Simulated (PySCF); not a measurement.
**Be₃S⁺: structure of the doublet**

Aim: relax Be₃S⁺ as a doublet from a hand-made trigonal pyramidal geometry, check by its vibrations whether the end is a minimum, and collect its spectrum and constants.

Program: PySCF 2.14.0. Level of theory: PBE0, basis S def2-TZVP, Be def2-TZVP, no relativity, density fitting. These are calculated values, not measurements.

## Step 1: Starting geometry

4 atoms, charge 1, spin multiplicity 2.

Bond lengths: S1–Be2 2.009 Å, S1–Be3 2.009 Å, S1–Be4 2.009 Å. Angles: Be2–S1–Be3 99.8°, Be2–S1–Be4 99.8°, Be3–S1–Be4 99.8°.

```xyz
4
charge 1 multiplicity 2
S     0.0000    0.0000   -0.4322
Be    1.7738    0.0000    0.5110
Be   -0.8869    1.5362    0.5110
Be   -0.8869   -1.5362    0.5110
```

## Step 2: Trigonal pyramidal start, doublet: relaxation

The steps below are one call of a driver around PySCF. For each, scf.py gives the equivalent set-up of the SCF; relaxations use the driver's own optimiser. Before each start the driver seeks the lowest SCF state from one or more starting densities and follows internal instabilities, so scf.py alone need not reach the same state.

The program finds C3v symmetry in the start, which this walk keeps.

scf.py

```python
from pyscf import gto, scf, dft
mol = gto.M(atom='''
S      0.000000     0.000000    -0.432155
Be     1.773825    -0.000022     0.511045
Be    -0.886894     1.536189     0.511045
Be    -0.886932    -1.536167     0.511045''',
    basis={'S': 'def2-TZVP', 'Be': 'def2-TZVP'},
    charge=1, spin=1)
mf = dft.UKS(mol, xc='PBE0')
mf.grids.atom_grid = (50, 194)
aux = {'S': 'def2-universal-JKFIT', 'Be': 'def2-universal-JKFIT'}
mf = mf.density_fit(auxbasis=aux)
mf.kernel()
```

After this run come: Relaxing without the symmetry constraint; Vibrations and properties at this point.

Q: Predict the outcome of this session. Wanted: minimum; geometry; wavenumbers; dipole moment; highest occupied, lowest empty level; polar-tensor charge of S1; zero-point energy; ⟨S²⟩.

As calculated:

| quantity | value |
| --- | --- |
| minimum | broken-symmetry (Ms = 1/2), Cs |
| geometry | S–Be 2.024 Å, S–Be 2.036 Å (×2); Be–S–Be 103.0° (×2), Be–S–Be 108.3° |
| wavenumbers (cm⁻¹) | 76 (a'), 78 (a''), 138 (a'), 546 (a'), 554 (a''), 590 (a') |
| dipole moment (centre of mass) | 1.23 D |
| highest occupied, lowest empty level (either spin) | -10.83, -7.27 eV |
| polar-tensor charge of S1 | -0.47 e |
| zero-point energy | 11.9 kJ/mol |
| entropy at 298.15 K | 317.9 J/(mol K) |
| ⟨S²⟩ | 1.699 |

From C3v at the start the molecule goes to a Cs minimum. The determinant is spin-contaminated (⟨S²⟩ = 1.70 against 0.75), so it is no pure spin state. In the infrared the band at 554 cm⁻¹ (a'', stretch) leads. Other starts or spin states, not run here, may lie lower. The determinant is spin-contaminated (⟨S²⟩ = 1.70, pure value 0.75). Modes under about 90 cm⁻¹ are uncertain by tens of cm⁻¹.

Run times: 3 of the runs behind this (PySCF; inputs of 4 atoms) took 4.3 to 25 s of wall time each, on 4 threads (processor not recorded).
